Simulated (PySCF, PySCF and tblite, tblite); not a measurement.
# C8H11+: a path driven as rotation about a bond, and NMR exchange, part 2 of 2

PySCF and tblite. Atoms count from 0. Earlier steps stand in the parts before.

## 8. Shieldings, end: PBE0/pcSseg-1

What the job is given:

```
{"job": {"kind": "nmr", "xc": "PBE0", "basis": "pcSseg-1", "pop": false}, "charge": 1, "multiplicity": 1}
C     -1.200679     2.383496    -0.694140
C     -0.990264     1.299121    -0.177118
C     -0.142320     0.144412     0.258723
C     -1.517700    -0.033638     0.552682
C     -2.432990    -0.881613    -0.261666
C      1.141952    -0.134532     0.166800
C      2.144279     0.766653    -0.458661
C      1.636620    -1.426814     0.734329
H     -1.382044     3.325345    -1.139702
H     -1.881011     0.233306     1.544369
H     -2.565444    -1.824362     0.273190
H     -3.415474    -0.424024    -0.360782
H     -2.026628    -1.097195    -1.246901
H      2.919861     1.012208     0.265296
H      1.694152     1.685793    -0.824397
H      2.632289     0.254999    -1.287161
H      2.387096    -1.222881     1.496404
H      0.837323    -2.017557     1.171569
H      2.117653    -2.004014    -0.053941
```

What it wrote:

```text
coarse grid: 15512 points
cycle   1  E = -310.5425107397  dE =  1.430e+00  |g| = 4.019e-01  |ddm| = 4.013e+00
cycle   2  E = -310.5254647785  dE =  1.705e-02  |g| = 4.732e-01  |ddm| = 1.024e+00
cycle   3  E = -310.5824958336  dE = -5.703e-02  |g| = 1.132e-01  |ddm| = 5.312e-01
cycle   4  E = -310.5854032390  dE = -2.907e-03  |g| = 4.149e-02  |ddm| = 1.316e-01
cycle   5  E = -310.5857835409  dE = -3.803e-04  |g| = 1.146e-02  |ddm| = 3.775e-02
cycle   6  E = -310.5857972230  dE = -1.368e-05  |g| = 8.462e-03  |ddm| = 1.478e-02
cycle   7  E = -310.5858165568  dE = -1.933e-05  |g| = 6.571e-04  |ddm| = 7.246e-03
cycle   8  E = -310.5858166744  dE = -1.177e-07  |g| = 3.106e-04  |ddm| = 1.344e-03
final grid: 148760 points
cycle   9  E = -310.6351790974  dE = -4.329e-05  |g| = 7.991e-03  |ddm| = 5.198e-02
cycle  10  E = -310.6351754705  dE =  3.627e-06  |g| = 8.815e-03  |ddm| = 1.519e-02
cycle  11  E = -310.6351938202  dE = -1.835e-05  |g| = 2.862e-03  |ddm| = 9.117e-03
cycle  12  E = -310.6351960467  dE = -2.227e-06  |g| = 3.846e-04  |ddm| = 2.439e-03
cycle  13  E = -310.6351960748  dE = -2.814e-08  |g| = 1.794e-04  |ddm| = 4.993e-04
cycle  14  E = -310.6351960832  dE = -8.355e-09  |g| = 5.398e-05  |ddm| = 2.214e-04
cycle  15  E = -310.6351960839  dE = -6.904e-10  |g| = 1.268e-05  |ddm| = 6.362e-05
converged SCF energy = -310.6351960839

GIAO shielding tensors (ppm)
atom      isotropic    diamagn.    paramagn.     s11        s22        s33       span
  0 C      -51.276     256.030    -307.307   -153.486    -37.693     37.349    190.834
  1 C      129.425     265.365    -135.940     -0.226    106.924    281.577    281.803
  2 C       28.620     257.912    -229.292     -9.433     38.451     56.843     66.275
  3 C       80.054     252.811    -172.757     11.942     73.720    154.501    142.559
  4 C      156.512     247.073     -90.561    138.606    150.181    180.749     42.143
  5 C       24.566     264.773    -240.206    -94.839     12.158    156.381    251.220
  6 C      158.661     247.769     -89.108    141.639    149.864    184.480     42.841
  7 C      160.166     248.187     -88.021    147.247    153.727    179.524     32.277
  8 H       21.748      32.419     -10.671     19.156     22.550     23.538      4.382
  9 H       24.992      29.065      -4.073     21.261     25.114     28.602      7.341
 10 H       29.035      27.254       1.781     24.856     26.368     35.882     11.025
 11 H       28.718      26.092       2.625     24.772     26.691     34.690      9.918
 12 H       29.429      28.923       0.506     25.774     28.626     33.888      8.113
 13 H       28.930      27.724       1.206     24.998     26.697     35.096     10.098
 14 H       29.721      31.422      -1.701     25.201     29.621     34.341      9.140
 15 H       28.913      28.379       0.535     25.194     26.628     34.918      9.723
 16 H       29.007      27.873       1.133     25.053     26.750     35.217     10.164
 17 H       29.147      31.047      -1.900     24.498     29.184     33.758      9.259
 18 H       29.041      28.537       0.504     25.324     26.768     35.032      9.708
```

It took 28 s on 1 thread of Arm Neoverse V1, shared host; peak memory 0.87 GiB.

This run: HOMO -12.07 eV, LUMO -8.01 eV.

## 9. The path in numbers

What the job is given:

```
{"job": {"smiles": "C#CC([CH+]C)=C(C)C", "charge": 1, "mult": 1, "motion": "rotation", "what": "allyl or dienyl ion", "atoms": [2, 3], "drives": [{"terms": [["t", [1, 2, 3, 4], 0.25], ["t", [1, 2, 3, 9], 0.25], ["t", [5, 2, 3, 4], 0.25], ["t", [5, 2, 3, 9], 0.25]], "by": 180, "n": 12}], "study": "path", "level": {"kind": "nmr", "xc": "PBE0", "basis": "pcSseg-1"}, "fields": [200, 300, 400], "first": 0, "seed": 315, "kind": "path"}, "charge": 1, "multiplicity": 1}
C     -0.894935     2.164120    -1.536114
C     -0.607575     1.205846    -0.873295
C     -0.265471     0.061553    -0.093811
C     -1.273530    -0.781977     0.325717
C     -2.686545    -0.588800     0.040094
C      1.100736    -0.128090     0.218783
C      2.060658     0.887493    -0.221321
C      1.629459    -1.272468     0.961672
H     -1.151911     3.002195    -2.115627
H     -1.024747    -1.648570     0.923736
H     -3.070883    -1.465643    -0.490588
H     -3.252751    -0.572141     0.975982
H     -2.885300     0.310223    -0.536831
H      3.053173     0.733100     0.192798
H      1.700893     1.893120     0.007533
H      2.129593     0.865796    -1.314288
H      1.943078    -0.925333     1.952312
H      0.941158    -2.101026     1.089323
H      2.545097    -1.630148     0.486463
```

What it wrote:

```text
stationary points (kcal/mol above the start)
  n  kind          group   xTB      DFT    lowest mode
  0  minimum      C1       0.00     0.00      35.1
  1  saddle       C1      21.09    29.95    -399.9
  2  minimum      C1      16.02    31.75      75.2

GFN2-xTB energies: T/K, barrier G, reaction G (kcal/mol), k forward, k back (1/s)
 150.00    20.66    16.44    2.5e-18   2.26e+06
 200.00    20.72    16.46   9.58e-11   9.38e+07
 250.00    20.77    16.47   3.61e-06   9.11e+08
 298.15    20.82    16.48    0.00338   4.04e+09
 350.00    20.88    16.47      0.668   1.29e+10
 400.00    20.94    16.47       30.3   3.01e+10
 500.00    21.05    16.44   6.53e+03   9.99e+10

PBE0/pcSseg-1 + D3(BJ) energies: T/K, barrier G, reaction G (kcal/mol), k forward, k back (1/s)
 150.00    29.51    32.17   3.11e-31   2.29e+16
 200.00    29.57    32.19   2.01e-20      3e+15
 250.00    29.63    32.20   6.54e-14   9.19e+14
 298.15    29.68    32.20   1.09e-09   4.37e+14
 350.00    29.74    32.20   1.97e-06   2.51e+14
 400.00    29.79    32.19    0.00044    1.7e+14
 500.00    29.91    32.16      0.879      1e+14
```

Barriers by level (kcal/mol; entropies in cal/(mol K)). Zero-point and thermal terms come from xTB in every row. ΔG‡ leaves symmetry out; the rate counts one path; effective ΔG‡, where given, is the barrier that would give that rate by Eyring's equation alone:

| level | ΔE‡ | with zero-point | ΔH‡ | ΔS‡ | ΔG‡ (298 K) | ΔE of reaction | k at 298 K (1/s) | effective ΔG‡ |
| --- | --- | --- | --- | --- | --- | --- | --- | --- |
| GFN2-xTB | 21.09 | 20.47 | 20.17 | -2.2 | 20.82 | 16.02 | 0.0034 | 20.82 |
| PBE0/pcSseg-1 + D3(BJ) | 29.95 | 29.33 | 29.03 | -2.2 | 29.68 | 31.75 | – | – |

Where the barrier is not positive, the rates in the log have no meaning.

## 10. What came out

The summary covers parts 1 to 2.

```
                               quantity                                                      value
                     barrier (GFN2-xTB)                                          ΔE‡ 21.1 kcal/mol
 xTB's saddle at PBE0/pcSseg-1 + D3(BJ)  29.9 kcal/mol from the start, 29.3 with zero-point energy
stages that failed or stayed incomplete                                                          1
```

On the xTB geometries PBE0/pcSseg-1 + D3(BJ) finds no proper saddle: the saddle lies below the end, so these points are not stationary on its surface. No rate or coalescence follows from it. Bonds changed along the way.
